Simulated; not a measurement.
# Sn3Se2: one candidate structure, part 2 of 3

Aim: relax Sn3Se2 from this start, anti-A-type sesquioxide type (P-3m1, No. 164), and see where it ends.

DFT PBE, scalar-relativistic, plane waves, PAW. The steps go on from the part before.

**3. A loose first relaxation**

File input.yaml:

```yaml
crystal:
  lattice:
    - [4.5454229572, 0.0, 0.0]
    - [-2.2727114786, 3.9364517519, 0.0]
    - [0.0, 0.0, 7.0719397786]
  atoms:
    - { symbol: Sn, position: [0.0, 0.0, 0.0] }
    - { symbol: Sn, position: [0.3333333333, 0.6666666667, 0.645] }
    - { symbol: Sn, position: [0.6666666667, 0.3333333333, 0.355] }
    - { symbol: Se, position: [0.3333333333, 0.6666666667, 0.245] }
    - { symbol: Se, position: [0.6666666667, 0.3333333333, 0.755] }
basis:
  ecutwfc: 420
kpoints:
  mp_grid: { grid: [6, 6, 4] }
hamiltonian:
  xc: pbe
scf:
  occupations: { method: gaussian, width: 0.1 }
  lower_state_search: "off"
output:
  forces: true
  stress: true
  eigenvalues: true
relax:
  adjacent_minimum: "off"
  f_tol: 0.04
  max_steps: 70
  cell: { stress_tol: 0.4 }
```

Run with:

```bash
> dft run input.yaml --threads 1 --pin off --max-ram 2560MiB --backend cpu --events-out ev --progress --plain --runs-dir out
```

What it wrote:

```text
Warning: RAYON_NUM_THREADS=1 ignored (pool sized by the plan → 1); use --threads N
Engine: dft, x86_64-unknown-linux-gnu
Pseudopotentials: kind: paw
Pseudopotential: Sn, paw, valence charge 14, recommended cutoff 420 eV (normal), Sn.paw
Pseudopotential: Se, paw, valence charge 16, recommended cutoff 420 eV (normal), Se.paw
Functional definition: PBE
  parameter kappa = 0.804
  parameter beta = 0.06672455060314922
  exchange = pbe_x(kappa = kappa, mu = beta*pi^2/3)
  correlation = pbe_c(beta = beta)
Crystal: 5 atoms, lattice volume = 126.537 Å³
Basis set: ecut = 420 eV, 2465 PW (Γ), exchange–correlation on 64×64×96 points (8 copies of the dense FFT grid, shifted against one another)
Bands: 45, of which v1, the nominal top of the filled ones, is band 37 counted from 1 (36 counted from 0)
Symmetry: 12 space group operations
Space group: P-3m1 (ITA 164), of the structure as read, at distance tolerance 5.0e-5 Å
k-points: 24 of 144
Non-local potential: Sn, projectors of the file, l = 0: 2, l = 1: 2, l = 2: 2, l = 3: 2
Non-local potential: Se, projectors of the file, l = 0: 2, l = 1: 2, l = 2: 3, l = 3: 1
PAW form: soft (Blöchl's): semilocal exchange-correlation on the pseudo side does not see the compensation charge
PAW one-centre angular grid: Sn, 590 points (default); XC on 64 Gauss nodes
PAW one-centre angular grid: Se, 590 points (default); XC on 64 Gauss nodes
Initial density: superposition of atomic densities (neutral atoms: chi_scale 0, normalization atom), corrected by the library's trained network
Initial wavefunctions: pseudopotential atomic-orbital guess
Functional: x = pbe(κ = 0.804, μ = 0.2195149727645171), c = pbe(β = 0.06672455060314922)
SCF iter   1: F=—  HF=-29009.642538 eV  |F-HF|=—  |Δ(HF+E_count)|=         —  Δρ=3.45e-3  dr2=3.60e-2  ethr=1.77e-3  ⟨swp⟩=7.8  Hψ=4498  notcnv=0
preconditioner: auto → LDOS  [metal: Δε(μ)=0.004 eV  Ē_g=17.470 eV  σ=0.100 eV  W_gap=0.02  n_scr=34 (ndim 8)  ℏωp=24.3 eV  f_vac=0.020  D(μ)=2.30/eV (n_scr^D=10)  β→1.0]
SCF iter   2: F=—  HF=-29009.632753 eV  |F-HF|=—  |Δ(HF+E_count)|=   9.78e-3  Δρ=2.13e-3  dr2=6.09e-3  ethr=4.86e-5  ⟨swp⟩=2.0  Hψ=2019  notcnv=0  defer=45
SCF iter   3: F=—  HF=-29009.631025 eV  |F-HF|=—  |Δ(HF+E_count)|=   1.73e-3  Δρ=5.07e-4  dr2=5.35e-4  ethr=8.23e-6  ⟨swp⟩=2.0  Hψ=1682  notcnv=0  defer=45
SCF iter   4: F=—  HF=-29009.630895 eV  |F-HF|=—  |Δ(HF+E_count)|=   1.30e-4  Δρ=1.58e-4  dr2=5.12e-5  ethr=7.23e-7  ⟨swp⟩=2.0  Hψ=1682  notcnv=0  defer=45
SCF iter   5: F=—  HF=-29009.630890 eV  |F-HF|=—  |Δ(HF+E_count)|=   5.45e-6  Δρ=6.46e-5  dr2=1.10e-5  ethr=6.92e-8  ⟨swp⟩=2.0  Hψ=1759  notcnv=0  defer=45
SCF iter   6: F=—  HF=-29009.630890 eV  |F-HF|=—  |Δ(HF+E_count)|=   1.57e-8  Δρ=1.55e-5  dr2=4.17e-7  ethr=1.49e-8  ⟨swp⟩=2.0  Hψ=1681  notcnv=0  defer=45
SCF iter   7: F=-29009.630890 eV  HF=-29009.630890 eV  |F-HF|=9.71e-9  |Δ(HF+E_count)|=   2.08e-7  Δρ=4.45e-6  dr2=5.66e-8  ethr=1.35e-10  ⟨swp⟩=9.8  Hψ=5094  notcnv=0
SCF 1 converged in 7 iterations: F = -29009.630890 eV  dr2 = 5.66e-8
relax step   1: F+E_penalty+E_count = -29009.63089014 eV  Δ(F+E_penalty+E_count) = +0.000e0 eV  max|allowed force component| = 1.359e0 eV/Å  Δτ_max = 0.0000 Å  P = +12.383 GPa  Ω = 126.537 Å³  (7 SCF iters, dr2 threshold 1.00e-7 eV, accepted)
Crystal: 5 atoms, lattice volume = 143.752 Å³
Basis set: ecut = 420 eV, 2791 PW (Γ), exchange–correlation on 64×64×96 points (8 copies of the dense FFT grid, shifted against one another)
Initial density: handed on by an earlier stage of this run
Initial wavefunctions: those handed on with the density
iter 1 solved again at ethr=3.22e-4 eV; its pass at ethr=3.10e-3 eV (dr2=2.39e-1 eV) is discarded
SCF iter   1: F=—  HF=-29010.737869 eV  |F-HF|=—  |Δ(HF+E_count)|=         —  Δρ=1.04e-2  dr2=2.32e-1  ethr=3.22e-4  ⟨swp⟩=1.3  Hψ=6328  notcnv=0
preconditioner: auto → LDOS  [insulator: Δε(μ)=0.117 eV  Ē_g=16.961 eV  σ=0.100 eV  W_gap=0.51  n_scr=34 (ndim 8)  ℏωp=22.8 eV  f_vac=0.044  D(μ)=2.19/eV (n_scr^D=8)  ε∞_Penn≈2.8  β→1.0]
SCF iter   2: F=—  HF=-29010.693872 eV  |F-HF|=—  |Δ(HF+E_count)|=   4.40e-2  Δρ=5.01e-3  dr2=7.35e-2  ethr=3.14e-4  ⟨swp⟩=3.0  Hψ=2242  notcnv=0
SCF iter   3: F=—  HF=-29010.675798 eV  |F-HF|=—  |Δ(HF+E_count)|=   1.81e-2  Δρ=9.35e-4  dr2=2.70e-3  ethr=9.94e-5  ⟨swp⟩=2.3  Hψ=1817  notcnv=0  defer=45
SCF iter   4: F=—  HF=-29010.675298 eV  |F-HF|=—  |Δ(HF+E_count)|=   4.99e-4  Δρ=2.65e-4  dr2=1.21e-4  ethr=3.65e-6  ⟨swp⟩=2.0  Hψ=1941  notcnv=0  defer=45
SCF iter   5: F=—  HF=-29010.675269 eV  |F-HF|=—  |Δ(HF+E_count)|=   2.93e-5  Δρ=1.05e-4  dr2=2.46e-5  ethr=1.63e-7  ⟨swp⟩=2.0  Hψ=1923  notcnv=0  defer=45
SCF iter   6: F=—  HF=-29010.675271 eV  |F-HF|=—  |Δ(HF+E_count)|=   1.84e-6  Δρ=2.77e-5  dr2=1.60e-6  ethr=3.33e-8  ⟨swp⟩=2.3  Hψ=1695  notcnv=0  defer=45
SCF iter   7: F=-29010.675272 eV  HF=-29010.675272 eV  |F-HF|=6.14e-9  |Δ(HF+E_count)|=   8.43e-7  Δρ=7.05e-6  dr2=1.80e-7  ethr=6.76e-10  ⟨swp⟩=9.5  Hψ=5013  notcnv=0
SCF 2 converged in 7 iterations: F = -29010.675272 eV  dr2 = 1.80e-7
relax step   2: F+E_penalty+E_count = -29010.67527170 eV  Δ(F+E_penalty+E_count) = -1.044e0 eV  max|allowed force component| = 4.733e-1 eV/Å  Δτ_max = 0.1417 Å  P = +2.759 GPa  Ω = 143.752 Å³  energy of the carried Pulay correction = -3.607e-3 eV  (7 SCF iters, dr2 threshold 5.00e-7 eV, accepted)
Crystal: 5 atoms, lattice volume = 149.667 Å³
Basis set: ecut = 420 eV, 2917 PW (Γ), exchange–correlation on 64×64×96 points (8 copies of the dense FFT grid, shifted against one another)
iter 1 solved again at ethr=1.13e-4 eV; its pass at ethr=3.10e-3 eV (dr2=8.37e-2 eV) is discarded
SCF iter   1: F=—  HF=-29010.828133 eV  |F-HF|=—  |Δ(HF+E_count)|=         —  Δρ=6.06e-3  dr2=8.61e-2  ethr=1.13e-4  ⟨swp⟩=1.9  Hψ=5492  notcnv=0
preconditioner: auto → LDOS  [insulator: Δε(μ)=0.133 eV  Ē_g=16.866 eV  σ=0.100 eV  W_gap=0.64  n_scr=34 (ndim 8)  ℏωp=22.3 eV  f_vac=0.048  D(μ)=1.90/eV (n_scr^D=8)  ε∞_Penn≈2.7  β→1.0]
SCF iter   2: F=—  HF=-29010.819540 eV  |F-HF|=—  |Δ(HF+E_count)|=   8.59e-3  Δρ=3.99e-3  dr2=6.12e-2  ethr=1.13e-4  ⟨swp⟩=3.0  Hψ=2362  notcnv=0
SCF iter   3: F=—  HF=-29010.804710 eV  |F-HF|=—  |Δ(HF+E_count)|=   1.48e-2  Δρ=5.14e-4  dr2=9.01e-4  ethr=8.27e-5  ⟨swp⟩=2.4  Hψ=1963  notcnv=0  defer=7
SCF iter   4: F=—  HF=-29010.804566 eV  |F-HF|=—  |Δ(HF+E_count)|=   1.44e-4  Δρ=1.52e-4  dr2=4.59e-5  ethr=1.22e-6  ⟨swp⟩=2.0  Hψ=1972  notcnv=0  defer=7
SCF iter   5: F=—  HF=-29010.804571 eV  |F-HF|=—  |Δ(HF+E_count)|=   5.45e-6  Δρ=5.89e-5  dr2=9.79e-6  ethr=6.21e-8  ⟨swp⟩=2.0  Hψ=1723  notcnv=0  defer=7
SCF iter   6: F=—  HF=-29010.804571 eV  |F-HF|=—  |Δ(HF+E_count)|=   2.46e-7  Δρ=1.81e-5  dr2=1.62e-6  ethr=1.32e-8  ⟨swp⟩=2.0  Hψ=1963  notcnv=0  defer=7
SCF iter   7: F=-29010.804572 eV  HF=-29010.804572 eV  |F-HF|=6.12e-8  |Δ(HF+E_count)|=   3.69e-7  Δρ=7.51e-6  dr2=1.74e-7  ethr=6.76e-10  ⟨swp⟩=7.5  Hψ=5522  notcnv=0
SCF 3 converged in 7 iterations: F = -29010.804572 eV  dr2 = 1.74e-7
relax step   3: F+E_penalty+E_count = -29010.80457181 eV  Δ(F+E_penalty+E_count) = -1.293e-1 eV  max|allowed force component| = 3.108e-1 eV/Å  Δτ_max = 0.0899 Å  P = +0.256 GPa  Ω = 149.667 Å³  energy of the carried Pulay correction = -4.743e-3 eV  (7 SCF iters, dr2 threshold 5.00e-7 eV, accepted)
[... from here on, the SCF cycles and remarks between the steps are left out ...]
relax step   4: F+E_penalty+E_count = -29010.87437273 eV  Δ(F+E_penalty+E_count) = -6.980e-2 eV  max|allowed force component| = 3.832e-2 eV/Å  Δτ_max = 0.1408 Å  P = -1.505 GPa  Ω = 152.812 Å³  energy of the carried Pulay correction = -5.328e-3 eV  (7 SCF iters, dr2 threshold 5.00e-7 eV, accepted)
relax step   5: F+E_penalty+E_count = -29010.95477247 eV  Δ(F+E_penalty+E_count) = -8.040e-2 eV  max|allowed force component| = 2.125e-1 eV/Å  Δτ_max = 0.0877 Å  P = -1.998 GPa  Ω = 153.038 Å³  energy of the carried Pulay correction = -5.369e-3 eV  (7 SCF iters, dr2 threshold 5.00e-7 eV, accepted)
relax step   6: F+E_penalty+E_count = -29011.16242320 eV  Δ(F+E_penalty+E_count) = -2.077e-1 eV  max|allowed force component| = 3.140e-1 eV/Å  Δτ_max = 0.0460 Å  P = -1.679 GPa  Ω = 150.309 Å³  energy of the carried Pulay correction = -4.863e-3 eV  (7 SCF iters, dr2 threshold 5.00e-7 eV, accepted)
relax step   7: F+E_penalty+E_count = -29011.41112254 eV  Δ(F+E_penalty+E_count) = -2.487e-1 eV  max|allowed force component| = 2.541e-1 eV/Å  Δτ_max = 0.0554 Å  P = -0.927 GPa  Ω = 145.684 Å³  energy of the carried Pulay correction = -3.983e-3 eV  (7 SCF iters, dr2 threshold 5.00e-7 eV, accepted)
relax step   8: F+E_penalty+E_count = -29011.58008754 eV  Δ(F+E_penalty+E_count) = -1.690e-1 eV  max|allowed force component| = 8.182e-2 eV/Å  Δτ_max = 0.0920 Å  P = -0.325 GPa  Ω = 140.255 Å³  energy of the carried Pulay correction = -2.912e-3 eV  (8 SCF iters, dr2 threshold 5.00e-7 eV, accepted)
relax step   9: F+E_penalty+E_count = -29011.33684843 eV  Δ(F+E_penalty+E_count) = +2.432e-1 eV  max|allowed force component| = 1.060e0 eV/Å  Δτ_max = 0.1966 Å  P = +1.629 GPa  Ω = 138.274 Å³  energy of the carried Pulay correction = -2.510e-3 eV  (7 SCF iters, dr2 threshold 5.00e-7 eV, rejected (line search))
relax step  10: F+E_penalty+E_count = -29011.59509591 eV  Δ(F+E_penalty+E_count) = -1.501e-2 eV  max|allowed force component| = 1.809e-1 eV/Å  Δτ_max = 0.0546 Å  P = -0.291 GPa  Ω = 138.034 Å³  energy of the carried Pulay correction = -2.461e-3 eV  (11 SCF iters, accepted)
relax step  11: F+E_penalty+E_count = -29011.60252708 eV  Δ(F+E_penalty+E_count) = -7.431e-3 eV  max|allowed force component| = 2.475e-2 eV/Å  Δτ_max = 0.0259 Å  P = +0.064 GPa  Ω = 137.564 Å³  energy of the carried Pulay correction = -2.364e-3 eV  (7 SCF iters, dr2 threshold 5.00e-7 eV, accepted)
relax step  12: F+E_penalty+E_count = -29011.60435623 eV  Δ(F+E_penalty+E_count) = -1.829e-3 eV  max|allowed force component| = 8.014e-2 eV/Å  Δτ_max = 0.0166 Å  P = -0.042 GPa  Ω = 136.797 Å³  energy of the carried Pulay correction = -2.206e-3 eV  (6 SCF iters, dr2 threshold 4.52e-7 eV, accepted)
relax step  13: F+E_penalty+E_count = -29011.60558506 eV  Δ(F+E_penalty+E_count) = -1.229e-3 eV  max|allowed force component| = 2.414e-2 eV/Å  Δτ_max = 0.0145 Å  P = +0.088 GPa  Ω = 136.643 Å³  energy of the carried Pulay correction = -2.174e-3 eV  (6 SCF iters, dr2 threshold 4.01e-7 eV, accepted)
relax step  14: F+E_penalty+E_count = -29011.71628974 eV  Δ(F+E_penalty+E_count) = -1.107e-1 eV  max|allowed force component| = 1.931e-2 eV/Å  Δτ_max = 0.0000 Å  P = +1.186 GPa  Ω = 136.643 Å³  stress off target by 3.26e0 GPa  SCF on the basis re-selected at this cell (its energy is not comparable with the rows above)  (7 SCF iters)
relax step  15: F+E_penalty+E_count = -29011.79780933 eV  Δ(F+E_penalty+E_count) = -8.152e-2 eV  max|allowed force component| = 8.335e-2 eV/Å  Δτ_max = 0.0109 Å  P = +0.888 GPa  Ω = 136.417 Å³  energy of the carried Pulay correction = +2.064e-6 eV  (6 SCF iters, dr2 threshold 5.00e-7 eV, accepted)
relax step  16: F+E_penalty+E_count = -29011.83264151 eV  Δ(F+E_penalty+E_count) = -3.483e-2 eV  max|allowed force component| = 6.307e-2 eV/Å  Δτ_max = 0.0183 Å  P = -0.287 GPa  Ω = 139.114 Å³  energy of the carried Pulay correction = -4.407e-4 eV  (7 SCF iters, dr2 threshold 5.00e-7 eV, accepted)
relax step  17: F+E_penalty+E_count = -29011.83899341 eV  Δ(F+E_penalty+E_count) = -6.352e-3 eV  max|allowed force component| = 2.073e-2 eV/Å  Δτ_max = 0.0130 Å  P = +0.235 GPa  Ω = 137.281 Å³  energy of the carried Pulay correction = -1.735e-4 eV  (6 SCF iters, dr2 threshold 4.10e-7 eV, accepted)
Basis set: ecut = 420 eV, 2685 PW (Γ), exchange–correlation on 54×54×144 points (8 copies of the dense FFT grid, shifted against one another)
iter 1 solved again at ethr=2.07e-7 eV; its pass at ethr=3.10e-3 eV (dr2=1.53e-4 eV) is discarded
SCF iter   1: F=—  HF=-29011.836241 eV  |F-HF|=—  |Δ(HF+E_count)|=         —  Δρ=5.44e-4  dr2=9.59e-6  ethr=2.07e-7  ⟨swp⟩=3.0  Hψ=6726  notcnv=0
preconditioner: auto → Kerker (q_TF=auto, 2.461 Å⁻¹)  [metal: Δε(μ)=0.072 eV  Ē_g=17.389 eV  σ=0.100 eV  W_gap=0.36  n_scr=36 (ndim 8)  ℏωp=23.3 eV  f_vac=0.001  D(μ)=3.09/eV (n_scr^D=24)]
SCF iter   2: F=—  HF=-29011.838697 eV  |F-HF|=—  |Δ(HF+E_count)|=   2.46e-3  Δρ=2.76e-4  dr2=2.49e-6  ethr=1.30e-8  ⟨swp⟩=2.0  Hψ=1301  notcnv=0
SCF iter   3: F=—  HF=-29011.839529 eV  |F-HF|=—  |Δ(HF+E_count)|=   8.32e-4  Δρ=1.22e-5  dr2=5.47e-8  ethr=3.37e-9  ⟨swp⟩=2.0  Hψ=1277  notcnv=0
SCF iter   4: F=—  HF=-29011.839530 eV  |F-HF|=—  |Δ(HF+E_count)|=   1.39e-6  Δρ=1.93e-6  dr2=1.53e-8  ethr=7.39e-11  ⟨swp⟩=2.1  Hψ=1962  notcnv=0
SCF iter   5: F=—  HF=-29011.839530 eV  |F-HF|=—  |Δ(HF+E_count)|=   1.92e-9  Δρ=9.17e-7  dr2=5.05e-9  ethr=2.07e-11  ⟨swp⟩=1.1  Hψ=1083  notcnv=0
SCF iter   6: F=-29011.839530 eV  HF=-29011.839530 eV  |F-HF|=4.00e-11  |Δ(HF+E_count)|=  1.13e-10  Δρ=2.98e-7  dr2=2.57e-10  ethr=4.32e-12  ⟨swp⟩=4.6  Hψ=3241  notcnv=0
SCF 18 converged in 6 iterations: F = -29011.839530 eV  dr2 = 2.57e-10
relax step  18: F+E_penalty+E_count = -29011.83953010 eV  Δ(F+E_penalty+E_count) = -5.367e-4 eV  max|allowed force component| = 2.064e-2 eV/Å  Δτ_max = 0.0000 Å  P = +0.234 GPa  Ω = 137.281 Å³  stress off target by 3.96e-1 GPa  SCF on the basis re-selected at this cell (its energy is not comparable with the rows above)  (6 SCF iters)
basis re-selected at this cell: Δ(F+E_penalty+E_count) = -5.367e-4 eV, ΔP = -0.001 GPa vs the last step (what re-selecting the basis moved, of the pressure what is left beyond the Pulay correction that the steps carried, after the strain that the cell walked since its last selection, with what the two solves' SCF thresholds leave and, on support functions, any second-order correction that the steps lacked; it is no measure of the basis error at this ecutwfc). The dense FFT grid was sized anew with the basis: this SCF ran on 27×27×72 points, the steps before it on 30×30×64, so part of this shift can come from that change (see relax.cell in the input reference). This SCF's stress stands 3.96e-1 GPa from its target on what of the cell is left free (relax.cell.stress_tol is 4.00e-1 GPa) and its largest allowed force component is 2.06e-2 eV/Å (relax.f_tol is 4.00e-2 eV/Å): within both
SCF converged after 6 iterations
Free energy (F): -29011.839530 eV
Harris-Foulkes:  -29011.839530 eV  (|F-HF|=4.00e-11)
Internal energy: -29011.824080 eV  (E = F + TS)
E sigma→0 (E₀):  -29011.831805 eV
Entropy (-TS):   -0.015450 eV (-3.090 meV/atom)
Fermi energy:    9.564774 eV
--- Per-component energies (eV) ---
  E_band       = -1044.495729
  E_kinetic    = 791.433572
  E_local      = -7663.405203  (includes V_loc(G=0)·N_el)
  E_nonlocal   = -1288.989703
  E_hartree    = 4109.044863
  E_xc         = -1356.821932
  E_vxc        = -484.535601  (∫ρ·V_xc dr)
  E_paw        = -16224.712098  (= ΣΔE_a)
  E_vpaw       = -617.087500  (= ΣTr[D̂ρ^β])
  E_aug_tail   = -0.001206  (compensation charges beyond the density's cutoff)
  E_ewald      = -7378.372373
  E_smearing   = -0.015450  (= −TS)
  E_closure    = 0.000000  (closes the sum)
  Σ components = -29011.839530   (vs F -29011.839530, Δ=0.00e0)
--- Forces (eV/Å), atoms counted from 1 ---
  atom   1  Sn     0.00000000     0.00000000     0.00000000
  atom   2  Sn     0.00000000    -0.00000000     0.00252688
  atom   3  Sn    -0.00000000     0.00000000    -0.00252688
  atom   4  Se    -0.00000000    -0.00000000     0.02064352
  atom   5  Se     0.00000000     0.00000000    -0.02064352
  max |Σ_I F_I| component: 6.94e-18 eV/Å
--- Stress (GPa, compression-positive) ---
        0.152713      -0.000000      -0.000000
       -0.000000       0.152713      -0.000000
       -0.000000      -0.000000       0.395610
  P = ⅓ Tr σ = 0.2337 GPa (2.337 kbar)
--- Band table (eV; the first three rows and the last of 24) ---
  k-point 0: bands = ["-38.5794", "-38.5794", "-38.5686", "-38.5686", "-38.5686", "-38.5686", "-38.5333", "-38.5333", "-38.5333", "-38.5333", "-12.2683", "-12.2683", "-12.2373", "-12.2350", "-12.2350", "-12.2331", "-12.2307", "-12.2307", "-12.2182", "-12.2182", "-12.1912", "-12.1912", "-12.1904", "-12.1473", "-12.1473", "-4.6457", "-4.2364", "0.0404", "2.5524", "3.0188", "7.6098", "7.6098", "7.6810", "7.6810", "7.9485", "8.0598", "11.4607", "11.4658", "11.8685", "11.8685", "11.9754", "11.9754", "13.7351", "13.7351", "14.8261"]
  k-point 1: bands = ["-38.5794", "-38.5794", "-38.5686", "-38.5686", "-38.5686", "-38.5686", "-38.5333", "-38.5333", "-38.5333", "-38.5333", "-12.2683", "-12.2683", "-12.2377", "-12.2353", "-12.2353", "-12.2326", "-12.2303", "-12.2303", "-12.2183", "-12.2183", "-12.1913", "-12.1913", "-12.1905", "-12.1473", "-12.1473", "-4.6273", "-4.2633", "0.2069", "1.7931", "3.8622", "6.9699", "7.5865", "7.5865", "7.7080", "7.7080", "8.9710", "10.6880", "11.5448", "11.5448", "12.2945", "12.4620", "12.4620", "13.5414", "13.5414", "14.0980"]
  k-point 2: bands = ["-38.5794", "-38.5794", "-38.5686", "-38.5686", "-38.5686", "-38.5686", "-38.5333", "-38.5333", "-38.5333", "-38.5333", "-12.2682", "-12.2682", "-12.2380", "-12.2357", "-12.2357", "-12.2322", "-12.2299", "-12.2299", "-12.2184", "-12.2184", "-12.1913", "-12.1913", "-12.1905", "-12.1472", "-12.1472", "-4.6061", "-4.2931", "0.4763", "1.2624", "4.4921", "6.3368", "7.5707", "7.5707", "7.7275", "7.7275", "9.6446", "10.0841", "11.4117", "11.4117", "12.9824", "12.9824", "13.1073", "13.1265", "13.1265", "13.2840"]
  k-point 23: bands = ["-38.5793", "-38.5793", "-38.5687", "-38.5687", "-38.5687", "-38.5687", "-38.5331", "-38.5331", "-38.5331", "-38.5331", "-12.2760", "-12.2403", "-12.2403", "-12.2371", "-12.2371", "-12.2170", "-12.2159", "-12.2141", "-12.2141", "-12.2133", "-12.2133", "-12.1864", "-12.1692", "-12.1692", "-12.1503", "-3.4863", "-3.4863", "2.2135", "2.4005", "2.4005", "4.6889", "5.4134", "5.4134", "5.7956", "5.7956", "7.1397", "7.8432", "10.6602", "10.6602", "11.2686", "11.2686", "11.9742", "13.1756", "15.0425", "15.0425"]
--- Relaxed structure (16 steps of the walk, 15 accepted, 2 SCFs on fresh bases) ---
  F+E_penalty+E_count = -29011.83953010 eV   max|allowed force component| = 2.064e-2 eV/Å   (the final SCF, on the basis selected at the relaxed cell)
  cell:  # Å, volume = 137.2809 Å³
    - [3.997838868740399, 4.562721133753186e-33, 1.643190141300509e-16]
    - [-1.9989194343701995, 3.4622300205660284, -8.215950706502545e-17]
    - [2.556536945726935e-16, 6.494093963557195e-33, 9.918108952907806]
  atoms:
    - { symbol: Sn, position: [-4.818731302523524e-34, -2.226111686178894e-34, 3.4341537716661823e-18] }
    - { symbol: Sn, position: [0.33333333333333326, 0.6666666666666665, 0.6182749118986904] }
    - { symbol: Sn, position: [0.6666666666666665, 0.33333333333333326, 0.38172508810130934] }
    - { symbol: Se, position: [0.33333333333333326, 0.6666666666666665, 0.19330451881248945] }
    - { symbol: Se, position: [0.6666666666666666, 0.33333333333333326, 0.8066954811875103] }
```

Run time: 2.7 min. Hardware: 1 thread of Intel Xeon Platinum 8488C (Sapphire Rapids), shared host; peak memory 0.5 GiB.

The steps of the relaxation:

| step | E - E(step 1) (eV/cell) | largest force component (eV/Å) | pressure (GPa) | volume (Å³) |
| --- | --- | --- | --- | --- |
| 1 | 0.0000 | 1.3591 | 12.38 | 126.54 |
| 2 | -1.0444 | 0.4733 | 2.76 | 143.75 |
| 3 | -1.1737 | 0.3108 | 0.26 | 149.67 |
| 4 | -1.2435 | 0.0383 | -1.51 | 152.81 |
| 5 | -1.3239 | 0.2125 | -2.00 | 153.04 |
| 6 | -1.5315 | 0.3140 | -1.68 | 150.31 |
| 7 | -1.7802 | 0.2541 | -0.93 | 145.68 |
| 8 | -1.9492 | 0.0818 | -0.32 | 140.26 |
| 9 | -1.7060 | 1.0603 | 1.63 | 138.27 |
| 10 | -1.9642 | 0.1809 | -0.29 | 138.03 |
| 11 | -1.9716 | 0.0247 | 0.06 | 137.56 |
| 12 | -1.9735 | 0.0801 | -0.04 | 136.80 |
| 13 | -1.9747 | 0.0241 | 0.09 | 136.64 |
| 14 | -2.0854 | 0.0193 | 1.19 | 136.64 |
| 15 | -2.1669 | 0.0833 | 0.89 | 136.42 |
| 16 | -2.2018 | 0.0631 | -0.29 | 139.11 |
| 17 | -2.2081 | 0.0207 | 0.23 | 137.28 |
| 18 | -2.2086 | 0.0206 | 0.23 | 137.28 |

Step 1 is the start. Steps 14, 18 each repeat the geometry before them on a plane-wave basis chosen anew, so the energy can jump there without any move. Step 9 was tried and not accepted.

|  | before | after | change |
| --- | --- | --- | --- |
| a (Å) | 4.545 | 3.998 | -12.0 % |
| b (Å) | 4.545 | 3.998 | -12.0 % |
| c (Å) | 7.072 | 9.918 | +40.2 % |
| volume (Å³/atom) | 25.31 | 27.46 | +8.5 % |
| shortest distance (Å) | 2.737 | 2.970 | +8.5 % |
| space group (0.01 Å) | P-3m1 | P-3m1 | same |

Forces and stress were held to the start's 12 operations: a distortion of lower symmetry was not tested.

[end of part 2 of 3]
